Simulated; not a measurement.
# HfCuSi2: a trial structure relaxed, part 2 of 3

Aim: relax HfCuSi2 from this start, LiRhO2 type (R-3m, No. 166), and see where it ends.

DFT PBE, scalar-relativistic, plane waves, PAW.

### Step 4. Relaxing cell and atoms


input.yaml

```yaml
crystal:
  lattice:
    - [2.0027901027, 1.1563114049, 4.4352778635]
    - [-2.0027901027, 1.1563114049, 4.4352778635]
    - [0.0, -2.3126228098, 4.4352778635]
  atoms:
    - { symbol: Hf, position: [0.0, 0.0, 0.0] }
    - { symbol: Si, position: [0.2157647414, 0.2157647414, 0.2157647414] }
    - { symbol: Si, position: [0.7842352586, 0.7842352586, 0.7842352586] }
    - { symbol: Cu, position: [0.5, 0.5, 0.5] }
basis:
  ecutwfc: 420
kpoints:
  mp_grid: { grid: [12, 12, 12] }
hamiltonian:
  xc: pbe
scf:
  occupations: { method: gaussian, width: 0.1 }
output:
  forces: true
  stress: true
  eigenvalues: true
relax:
  adjacent_minimum: "off"
  f_tol: 0.01
  max_steps: 80
  cell: { stress_tol: 0.05 }
```

Command:

```bash
dft run input.yaml --threads 1 --pin off --max-ram 2560MiB --backend cpu --events-out ev --progress --plain --runs-dir out
```

Standard output:

```text
Warning: RAYON_NUM_THREADS=1 ignored (pool sized by the plan → 1); use --threads N
Engine: dft, aarch64-unknown-linux-gnu
Pseudopotentials: kind: paw
Pseudopotential: Hf, paw, valence charge 26, recommended cutoff 420 eV (normal), Hf.paw
Pseudopotential: Si, paw, valence charge 4, recommended cutoff 420 eV (normal), Si.paw
Pseudopotential: Cu, paw, valence charge 19, recommended cutoff 420 eV (normal), Cu.paw
Functional definition: PBE
  parameter kappa = 0.804
  parameter beta = 0.06672455060314922
  exchange = pbe_x(kappa = kappa, mu = beta*pi^2/3)
  correlation = pbe_c(beta = beta)
Crystal: 4 atoms, lattice volume = 61.629 Å³
Basis set: ecut = 420 eV, 1221 PW (Γ), exchange–correlation on 72×72×72 points (8 copies of the dense FFT grid, shifted against one another)
Bands: 32, of which v1, the nominal top of the filled ones, is band 27 counted from 1 (26 counted from 0)
Symmetry: 12 space group operations
Space group: R-3m (ITA 166), of the structure as read, at distance tolerance 3.9e-5 Å
k-points: 189 of 1728
Non-local potential: Hf, projectors of the file, l = 0: 3, l = 1: 2, l = 2: 2, l = 3: 3
Non-local potential: Si, projectors of the file, l = 0: 2, l = 1: 2, l = 2: 2
Non-local potential: Cu, projectors of the file, l = 0: 3, l = 1: 2, l = 2: 3, l = 3: 1
PAW form: soft (Blöchl's): semilocal exchange-correlation on the pseudo side does not see the compensation charge
PAW one-centre angular grid: Hf, 590 points (default); XC on 64 Gauss nodes
PAW one-centre angular grid: Si, 110 points (default); XC on 64 Gauss nodes
PAW one-centre angular grid: Cu, 590 points (default); XC on 64 Gauss nodes
Initial density: superposition of atomic densities (neutral atoms: chi_scale 0, normalization atom), corrected by the library's trained network
Initial wavefunctions: pseudopotential atomic-orbital guess
Functional: x = pbe(κ = 0.804, μ = 0.2195149727645171), c = pbe(β = 0.06672455060314922)
SCF iter   1: F=—  HF=-23618.871252 eV  |F-HF|=—  |Δ(HF+E_count)|=         —  Δρ=6.12e-3  dr2=3.31e-2  ethr=1.77e-3  ⟨swp⟩=5.5  Hψ=23483  notcnv=0
preconditioner: auto → Kerker (q_TF=auto, 2.661 Å⁻¹)  [metal: Δε(μ)=0.010 eV  Ē_g=10.105 eV  σ=0.100 eV  W_gap=0.06  n_scr=20 (ndim 8)  ℏωp=28.8 eV  f_vac=0.000  D(μ)=2.22/eV (n_scr^D=14)]
SCF iter   2: F=—  HF=-23618.867493 eV  |F-HF|=—  |Δ(HF+E_count)|=   3.76e-3  Δρ=2.95e-3  dr2=8.66e-3  ethr=6.25e-5  ⟨swp⟩=1.0  Hψ=7565  notcnv=0
SCF iter   3: F=—  HF=-23618.866265 eV  |F-HF|=—  |Δ(HF+E_count)|=   1.23e-3  Δρ=1.74e-3  dr2=1.82e-3  ethr=1.63e-5  ⟨swp⟩=2.0  Hψ=7717  notcnv=0
SCF iter   4: F=—  HF=-23618.865931 eV  |F-HF|=—  |Δ(HF+E_count)|=   3.34e-4  Δρ=3.16e-4  dr2=3.88e-5  ethr=3.43e-6  ⟨swp⟩=2.7  Hψ=10144  notcnv=0  defer=1
SCF iter   5: F=—  HF=-23618.865946 eV  |F-HF|=—  |Δ(HF+E_count)|=   1.44e-5  Δρ=5.52e-5  dr2=2.05e-6  ethr=7.31e-8  ⟨swp⟩=2.0  Hψ=10175  notcnv=0  defer=1
SCF iter   6: F=—  HF=-23618.865945 eV  |F-HF|=—  |Δ(HF+E_count)|=   9.12e-7  Δρ=3.39e-5  dr2=5.82e-7  ethr=3.87e-9  ⟨swp⟩=2.0  Hψ=10075  notcnv=0  defer=1
SCF iter   7: F=—  HF=-23618.865945 eV  |F-HF|=—  |Δ(HF+E_count)|=   2.64e-7  Δρ=1.57e-5  dr2=2.45e-7  ethr=1.10e-9  ⟨swp⟩=2.0  Hψ=10165  notcnv=0  defer=1
SCF iter   8: F=-23618.865945 eV  HF=-23618.865945 eV  |F-HF|=4.50e-8  |Δ(HF+E_count)|=   5.79e-8  Δρ=9.57e-6  dr2=7.03e-8  ethr=1.89e-10  ⟨swp⟩=6.2  Hψ=26846  notcnv=0
SCF 1 converged in 8 iterations: F = -23618.865945 eV  dr2 = 7.03e-8
relax step   1: F+E_penalty+E_count = -23618.86594453 eV  Δ(F+E_penalty+E_count) = +0.000e0 eV  max|allowed force component| = 1.431e-1 eV/Å  Δτ_max = 0.0000 Å  P = +0.387 GPa  Ω = 61.629 Å³  (8 SCF iters, dr2 threshold 1.00e-7 eV, accepted)
Crystal: 4 atoms, lattice volume = 61.589 Å³
Initial density: handed on by an earlier stage of this run
Initial wavefunctions: those handed on with the density
iter 1 solved again at ethr=3.99e-6 eV; its pass at ethr=3.10e-3 eV (dr2=2.11e-3 eV) is discarded
SCF iter   1: F=—  HF=-23618.868867 eV  |F-HF|=—  |Δ(HF+E_count)|=         —  Δρ=1.06e-3  dr2=2.15e-3  ethr=3.99e-6  ⟨swp⟩=2.0  Hψ=23105  notcnv=0
preconditioner: auto → Kerker (q_TF=auto, 2.661 Å⁻¹)  [metal: Δε(μ)=0.005 eV  Ē_g=10.087 eV  σ=0.100 eV  W_gap=0.03  n_scr=20 (ndim 8)  ℏωp=28.8 eV  f_vac=0.000  D(μ)=2.19/eV (n_scr^D=14)]
SCF iter   2: F=—  HF=-23618.868571 eV  |F-HF|=—  |Δ(HF+E_count)|=   2.95e-4  Δρ=6.39e-4  dr2=8.11e-4  ethr=3.99e-6  ⟨swp⟩=1.1  Hψ=6059  notcnv=0
SCF iter   3: F=—  HF=-23618.868393 eV  |F-HF|=—  |Δ(HF+E_count)|=   1.78e-4  Δρ=2.97e-4  dr2=4.51e-5  ethr=1.53e-6  ⟨swp⟩=2.0  Hψ=7895  notcnv=0
SCF iter   4: F=—  HF=-23618.868385 eV  |F-HF|=—  |Δ(HF+E_count)|=   7.86e-6  Δρ=7.92e-5  dr2=3.82e-6  ethr=8.50e-8  ⟨swp⟩=2.0  Hψ=9515  notcnv=0
iter 5 did not close the SCF: its close was put off for the readings that it lacked (scf_convergence_deferred on its scf_iter line)
SCF iter   5: F=-23618.868384 eV  HF=-23618.868385 eV  |F-HF|=1.15e-7  |Δ(HF+E_count)|=   5.47e-7  Δρ=1.52e-5  dr2=1.99e-7  ethr=7.22e-9  ⟨swp⟩=2.0  Hψ=10155  notcnv=0
SCF iter   6: F=-23618.868384 eV  HF=-23618.868385 eV  |F-HF|=4.28e-8  |Δ(HF+E_count)|=   3.03e-8  Δρ=4.57e-6  dr2=1.62e-8  ethr=3.76e-10  ⟨swp⟩=2.1  Hψ=22242  notcnv=0
SCF 2 converged in 6 iterations: F = -23618.868384 eV  dr2 = 1.62e-8
relax step   2: F+E_penalty+E_count = -23618.86838447 eV  Δ(F+E_penalty+E_count) = -2.440e-3 eV  max|allowed force component| = 5.920e-2 eV/Å  Δτ_max = 0.0125 Å  P = +0.384 GPa  Ω = 61.589 Å³  energy of the carried Pulay correction = +1.312e-5 eV  (6 SCF iters, dr2 threshold 4.00e-7 eV, accepted)
Crystal: 4 atoms, lattice volume = 61.873 Å³
iter 1 solved again at ethr=5.44e-6 eV; its pass at ethr=3.10e-3 eV (dr2=2.88e-3 eV) is discarded
SCF iter   1: F=—  HF=-23618.869372 eV  |F-HF|=—  |Δ(HF+E_count)|=         —  Δρ=2.21e-3  dr2=2.91e-3  ethr=5.44e-6  ⟨swp⟩=2.0  Hψ=27138  notcnv=0
preconditioner: auto → Kerker (q_TF=auto, 2.659 Å⁻¹)  [metal: Δε(μ)=0.004 eV  Ē_g=10.072 eV  σ=0.100 eV  W_gap=0.02  n_scr=20 (ndim 8)  ℏωp=28.7 eV  f_vac=0.000  D(μ)=2.18/eV (n_scr^D=14)]
SCF iter   2: F=—  HF=-23618.868946 eV  |F-HF|=—  |Δ(HF+E_count)|=   4.26e-4  Δρ=5.58e-4  dr2=3.98e-4  ethr=5.44e-6  ⟨swp⟩=2.0  Hψ=7255  notcnv=0
SCF iter   3: F=—  HF=-23618.868823 eV  |F-HF|=—  |Δ(HF+E_count)|=   1.22e-4  Δρ=4.74e-4  dr2=2.15e-4  ethr=7.51e-7  ⟨swp⟩=2.0  Hψ=10394  notcnv=0
SCF iter   4: F=—  HF=-23618.868780 eV  |F-HF|=—  |Δ(HF+E_count)|=   4.39e-5  Δρ=1.40e-4  dr2=1.05e-5  ethr=4.06e-7  ⟨swp⟩=2.0  Hψ=7958  notcnv=0
SCF iter   5: F=—  HF=-23618.868779 eV  |F-HF|=—  |Δ(HF+E_count)|=   7.35e-7  Δρ=3.00e-5  dr2=7.29e-7  ethr=1.97e-8  ⟨swp⟩=2.0  Hψ=9555  notcnv=0
SCF iter   6: F=-23618.868778 eV  HF=-23618.868778 eV  |F-HF|=1.13e-7  |Δ(HF+E_count)|=   4.57e-7  Δρ=1.50e-5  dr2=1.87e-7  ethr=7.22e-10  ⟨swp⟩=5.5  Hψ=25583  notcnv=0
SCF 3 converged in 6 iterations: F = -23618.868778 eV  dr2 = 1.87e-7
relax step   3: F+E_penalty+E_count = -23618.86877828 eV  Δ(F+E_penalty+E_count) = -3.938e-4 eV  max|allowed force component| = 3.689e-3 eV/Å  Δτ_max = 0.0082 Å  P = -0.243 GPa  Ω = 61.873 Å³  energy of the carried Pulay correction = -8.067e-5 eV  (6 SCF iters, dr2 threshold 3.83e-7 eV, accepted)
Crystal: 4 atoms, lattice volume = 61.735 Å³
iter 1 solved again at ethr=1.30e-6 eV; its pass at ethr=3.10e-3 eV (dr2=6.91e-4 eV) is discarded
SCF iter   1: F=—  HF=-23618.869129 eV  |F-HF|=—  |Δ(HF+E_count)|=         —  Δρ=9.57e-4  dr2=6.64e-4  ethr=1.30e-6  ⟨swp⟩=2.9  Hψ=27234  notcnv=0
preconditioner: auto → Kerker (q_TF=auto, 2.660 Å⁻¹)  [metal: Δε(μ)=0.008 eV  Ē_g=10.064 eV  σ=0.100 eV  W_gap=0.05  n_scr=20 (ndim 8)  ℏωp=28.7 eV  f_vac=0.000  D(μ)=2.18/eV (n_scr^D=14)]
SCF iter   2: F=—  HF=-23618.869056 eV  |F-HF|=—  |Δ(HF+E_count)|=   7.32e-5  Δρ=2.46e-4  dr2=8.60e-5  ethr=1.25e-6  ⟨swp⟩=2.0  Hψ=7005  notcnv=0
SCF iter   3: F=—  HF=-23618.869032 eV  |F-HF|=—  |Δ(HF+E_count)|=   2.41e-5  Δρ=2.05e-4  dr2=4.97e-5  ethr=1.62e-7  ⟨swp⟩=2.0  Hψ=10246  notcnv=0
SCF iter   4: F=—  HF=-23618.869024 eV  |F-HF|=—  |Δ(HF+E_count)|=   8.35e-6  Δρ=5.32e-5  dr2=1.09e-6  ethr=9.39e-8  ⟨swp⟩=2.0  Hψ=7297  notcnv=0
iter 5 did not close the SCF: its close was put off for the readings that it lacked (scf_convergence_deferred on its scf_iter line)
SCF iter   5: F=-23618.869024 eV  HF=-23618.869024 eV  |F-HF|=1.18e-7  |Δ(HF+E_count)|=   1.93e-7  Δρ=1.20e-5  dr2=6.08e-8  ethr=2.05e-9  ⟨swp⟩=2.0  Hψ=10342  notcnv=0
SCF iter   6: F=-23618.869024 eV  HF=-23618.869024 eV  |F-HF|=3.24e-8  |Δ(HF+E_count)|=   1.60e-8  Δρ=4.06e-6  dr2=1.51e-8  ethr=1.15e-10  ⟨swp⟩=2.1  Hψ=20158  notcnv=0
SCF 4 converged in 6 iterations: F = -23618.869024 eV  dr2 = 1.51e-8
relax step   4: F+E_penalty+E_count = -23618.86902398 eV  Δ(F+E_penalty+E_count) = -2.457e-4 eV  max|allowed force component| = 6.642e-3 eV/Å  Δτ_max = 0.0013 Å  P = +0.032 GPa  Ω = 61.735 Å³  energy of the carried Pulay correction = -3.504e-5 eV  (6 SCF iters, dr2 threshold 4.00e-7 eV, accepted)
Crystal: 4 atoms, lattice volume = 61.751 Å³
iter 1 solved again at ethr=4.28e-8 eV; its pass at ethr=3.10e-3 eV (dr2=2.27e-5 eV) is discarded
SCF iter   1: F=—  HF=-23618.869028 eV  |F-HF|=—  |Δ(HF+E_count)|=         —  Δρ=1.29e-4  dr2=2.21e-5  ethr=4.28e-8  ⟨swp⟩=2.0  Hψ=26721  notcnv=0
preconditioner: auto → Kerker (q_TF=auto, 2.660 Å⁻¹)  [metal: Δε(μ)=0.010 eV  Ē_g=10.069 eV  σ=0.100 eV  W_gap=0.05  n_scr=20 (ndim 8)  ℏωp=28.7 eV  f_vac=0.000  D(μ)=2.17/eV (n_scr^D=14)]
SCF iter   2: F=—  HF=-23618.869032 eV  |F-HF|=—  |Δ(HF+E_count)|=   4.27e-6  Δρ=5.26e-5  dr2=5.68e-6  ethr=4.17e-8  ⟨swp⟩=1.2  Hψ=6100  notcnv=0
SCF iter   3: F=—  HF=-23618.869029 eV  |F-HF|=—  |Δ(HF+E_count)|=   2.56e-6  Δρ=5.31e-5  dr2=2.18e-6  ethr=1.07e-8  ⟨swp⟩=2.0  Hψ=7810  notcnv=0
SCF iter   4: F=—  HF=-23618.869029 eV  |F-HF|=—  |Δ(HF+E_count)|=   3.80e-7  Δρ=7.91e-6  dr2=3.40e-8  ethr=4.12e-9  ⟨swp⟩=2.0  Hψ=7532  notcnv=0
SCF iter   5: F=—  HF=-23618.869029 eV  |F-HF|=—  |Δ(HF+E_count)|=  4.37e-11  Δρ=3.03e-6  dr2=7.40e-9  ethr=6.41e-11  ⟨swp⟩=2.0  Hψ=10598  notcnv=0
SCF iter   6: F=-23618.869029 eV  HF=-23618.869029 eV  |F-HF|=8.11e-10  |Δ(HF+E_count)|=   2.06e-9  Δρ=9.20e-7  dr2=5.14e-10  ethr=1.40e-11  ⟨swp⟩=4.0  Hψ=20834  notcnv=0
SCF 5 converged in 6 iterations: F = -23618.869029 eV  dr2 = 5.14e-10
relax step   5: F+E_penalty+E_count = -23618.86902884 eV  Δ(F+E_penalty+E_count) = -4.867e-6 eV  max|allowed force component| = 2.199e-6 eV/Å  Δτ_max = 0.0010 Å  P = +0.003 GPa  Ω = 61.751 Å³  energy of the carried Pulay correction = -4.046e-5 eV  (6 SCF iters, dr2 threshold 1.10e-8 eV, accepted)
Initial wavefunctions: pseudopotential atomic-orbital guess (no wavefunctions were taken with the density)
iter 1 solved again at ethr=2.65e-7 eV; its pass at ethr=3.10e-3 eV (dr2=1.40e-4 eV) is discarded
SCF iter   1: F=—  HF=-23618.869062 eV  |F-HF|=—  |Δ(HF+E_count)|=         —  Δρ=2.81e-6  dr2=1.14e-9  ethr=2.65e-7  ⟨swp⟩=3.0  Hψ=37571  notcnv=0
eigensolver tolerance schedule: the retry pair's looser diagonalisation over-reported the residual by 123562.82 of it (diagonalisation noise at an unbounded share of the residual, at the tolerance the schedule requests for it); recorded, not acted on — ethr = c·dr2/N_el stays at c = 1.0e-1
preconditioner: auto → Kerker (q_TF=auto, 2.660 Å⁻¹)  [metal: Δε(μ)=0.009 eV  Ē_g=10.068 eV  σ=0.100 eV  W_gap=0.05  n_scr=20 (ndim 8)  ℏωp=28.7 eV  f_vac=0.000  D(μ)=2.17/eV (n_scr^D=14)]
SCF iter   2: F=—  HF=-23618.869068 eV  |F-HF|=—  |Δ(HF+E_count)|=   6.32e-6  Δρ=2.21e-6  dr2=1.97e-9  ethr=2.14e-12  ⟨swp⟩=3.3  Hψ=16172  notcnv=0
SCF iter   3: F=—  HF=-23618.869068 eV  |F-HF|=—  |Δ(HF+E_count)|=  3.02e-10  Δρ=1.21e-6  dr2=6.73e-10  ethr=2.14e-12  ⟨swp⟩=2.0  Hψ=10279  notcnv=0
SCF iter   4: F=—  HF=-23618.869068 eV  |F-HF|=—  |Δ(HF+E_count)|=  2.55e-11  Δρ=5.02e-7  dr2=7.36e-11  ethr=1.27e-12  ⟨swp⟩=2.0  Hψ=8968  notcnv=0
iter 5 did not close the SCF: its close was put off for the readings that it lacked (scf_convergence_deferred on its scf_iter line)
SCF iter   5: F=-23618.869068 eV  HF=-23618.869068 eV  |F-HF|=1.46e-11  |Δ(HF+E_count)|=  7.28e-12  Δρ=1.84e-7  dr2=2.30e-11  ethr=1.00e-12  ⟨swp⟩=1.4  Hψ=6744  notcnv=0
SCF iter   6: F=-23618.869068 eV  HF=-23618.869068 eV  |F-HF|=0.00e0  |Δ(HF+E_count)|=  3.64e-12  Δρ=9.16e-8  dr2=5.52e-12  ethr=1.00e-12  ⟨swp⟩=3.0  Hψ=20620  notcnv=0
SCF 6 converged in 6 iterations: F = -23618.869068 eV  dr2 = 5.52e-12
relax step   6: F+E_penalty+E_count = -23618.86906836 eV  Δ(F+E_penalty+E_count) = -3.952e-5 eV  max|allowed force component| = 3.392e-6 eV/Å  Δτ_max = 0.0000 Å  P = +0.003 GPa  Ω = 61.751 Å³  stress off target by 5.25e-3 GPa  SCF on the basis re-selected at this cell (its energy is not comparable with the rows above)  (6 SCF iters)
basis re-selected at this cell: Δ(F+E_penalty+E_count) = -3.952e-5 eV, ΔP = +0.000 GPa vs the last step (what re-selecting the basis moved, of the pressure what is left beyond the Pulay correction that the steps carried, after the strain that the cell walked since its last selection, with what the two solves' SCF thresholds leave and, on support functions, any second-order correction that the steps lacked; it is no measure of the basis error at this ecutwfc). This SCF's stress stands 5.25e-3 GPa from its target on what of the cell is left free (relax.cell.stress_tol is 5.00e-2 GPa) and its largest allowed force component is 3.39e-6 eV/Å (relax.f_tol is 1.00e-2 eV/Å): within both
SCF converged after 6 iterations
Free energy (F): -23618.869068 eV
Harris-Foulkes:  -23618.869068 eV  (|F-HF|=0.00e0)
Internal energy: -23618.858196 eV  (E = F + TS)
E sigma→0 (E₀):  -23618.863632 eV
Entropy (-TS):   -0.010872 eV (-2.718 meV/atom)
Fermi energy:    15.928766 eV
--- Per-component energies (eV) ---
  E_band       = -413.019742
  E_kinetic    = 807.137318
  E_local      = -10972.121406  (includes V_loc(G=0)·N_el)
  E_nonlocal   = -807.544210
  E_hartree    = 5031.221534
  E_xc         = -502.458963
  E_vxc        = -478.876933  (∫ρ·V_xc dr)
  E_paw        = -9610.989974  (= ΣΔE_a)
  E_vpaw       = 975.942117  (= ΣTr[D̂ρ^β])
  E_aug_tail   = 0.000310  (compensation charges beyond the density's cutoff)
  E_ewald      = -7564.102807
  E_smearing   = -0.010872  (= −TS)
  E_closure    = 0.000000  (closes the sum)
  Σ components = -23618.869068   (vs F -23618.869068, Δ=0.00e0)
--- Forces (eV/Å), atoms counted from 1 ---
  atom   1  Hf    -0.00000000    -0.00000000    -0.00000000
  atom   2  Si     0.00000000    -0.00000000     0.00000339
  atom   3  Si     0.00000000     0.00000000    -0.00000339
  atom   4  Cu     0.00000000     0.00000000    -0.00000000
  max |Σ_I F_I| component: 3.70e-17 eV/Å
--- Stress (GPa, compression-positive) ---
        0.005248       0.000000      -0.000000
        0.000000       0.005248       0.000000
       -0.000000       0.000000      -0.000753
  P = ⅓ Tr σ = 0.0032 GPa (0.032 kbar)
--- Band table (eV; the first three rows and the last of 189) ---
  k-point 0: bands = ["-98.2505", "-55.7064", "-55.7064", "-55.4295", "-46.5693", "-15.2562", "-15.2562", "-15.2270", "2.9937", "3.4009", "3.4189", "3.4294", "3.4294", "3.4375", "3.4482", "3.4482", "9.9941", "9.9941", "10.1877", "10.8119", "11.4291", "11.4291", "13.0608", "14.2197", "14.2197", "15.8358", "15.8358", "16.3573", "16.5928", "16.5928", "19.7736", "20.0783"]
  k-point 1: bands = ["-98.2505", "-55.7064", "-55.7064", "-55.4295", "-46.5692", "-15.2605", "-15.2573", "-15.2266", "3.0869", "3.4016", "3.4183", "3.4297", "3.4298", "3.4379", "3.4482", "3.4488", "9.6867", "10.0286", "10.2240", "10.9996", "11.4285", "11.5028", "13.0767", "13.8299", "13.9760", "15.6891", "15.6997", "16.4488", "16.5914", "17.1545", "19.3939", "20.0009"]
  k-point 2: bands = ["-98.2505", "-55.7065", "-55.7064", "-55.4295", "-46.5690", "-15.2722", "-15.2600", "-15.2255", "3.3464", "3.4040", "3.4165", "3.4308", "3.4324", "3.4392", "3.4481", "3.4635", "9.1247", "10.1309", "10.3608", "11.1285", "11.4269", "11.7130", "13.0584", "13.1088", "13.4081", "15.2578", "15.7604", "16.2296", "17.0637", "18.1268", "18.5912", "20.0720"]
  k-point 188: bands = ["-98.2505", "-55.7064", "-55.7064", "-55.4295", "-46.5692", "-15.2570", "-15.2570", "-15.2407", "3.3933", "3.4189", "3.4293", "3.4293", "3.4408", "3.4452", "3.4452", "3.9734", "7.2039", "10.2669", "10.2669", "11.6060", "11.6060", "11.8301", "13.6711", "13.6711", "14.1127", "15.7784", "15.7784", "16.0106", "16.0106", "16.7223", "18.0861", "19.6692"]
--- Relaxed structure (5 steps of the walk, 5 accepted, 1 SCFs on fresh bases) ---
  F+E_penalty+E_count = -23618.86906836 eV   max|allowed force component| = 3.392e-6 eV/Å   (the final SCF, on the basis selected at the relaxed cell)
  cell:  # Å, volume = 61.7509 Å³
    - [2.0031835639779976, 1.1565385698989312, 4.4423357355180695]
    - [-2.0031835639779976, 1.1565385698989312, 4.4423357355180695]
    - [-1.767763328058087e-33, -2.313077139797863, 4.4423357355180695]
  atoms:
    - { symbol: Hf, position: [2.878112154966938e-35, -1.9800896906437762e-35, 1.2731266763390552e-35] }
    - { symbol: Si, position: [0.21734488923508669, 0.21734488923508669, 0.21734488923508669] }
    - { symbol: Si, position: [0.7826551107649132, 0.7826551107649132, 0.7826551107649132] }
    - { symbol: Cu, position: [0.49999999999999994, 0.49999999999999994, 0.5] }
```

Wall time 97 s (1 thread of Arm Neoverse V2, shared host); peak memory 0.59 GiB.

The steps of the relaxation:

| step | energy from step 1 (eV/cell) | largest force component (eV/Å) | pressure (GPa) | volume (Å³) |
| --- | --- | --- | --- | --- |
| 1 | 0.0000 | 0.1431 | 0.39 | 61.63 |
| 2 | -0.0024 | 0.0592 | 0.38 | 61.59 |
| 3 | -0.0028 | 0.0037 | -0.24 | 61.87 |
| 4 | -0.0031 | 0.0066 | 0.03 | 61.73 |
| 5 | -0.0031 | 0.0000 | 0.00 | 61.75 |
| 6 | -0.0031 | 0.0000 | 0.00 | 61.75 |

Step 1 is the start. Step 6 repeats the geometry before it on a plane-wave basis chosen anew for that cell, so its energy need not be comparable with the rows above.

Lengths and angles in the start's conventional setting:

|  | before | after | change |
| --- | --- | --- | --- |
| a (Å) | 4.006 | 4.006 | 0.0 % |
| b (Å) | 4.006 | 4.006 | 0.0 % |
| c (Å) | 13.306 | 13.327 | +0.2 % |
| volume (Å³/atom) | 15.41 | 15.44 | +0.2 % |
| shortest distance (Å) | 2.403 | 2.410 | +0.3 % |
| space group (0.01 Å) | R-3m | R-3m | same |

Forces and stress were held to the start's 12 operations: a distortion of lower symmetry was not tested.

[end of part 2 of 3]
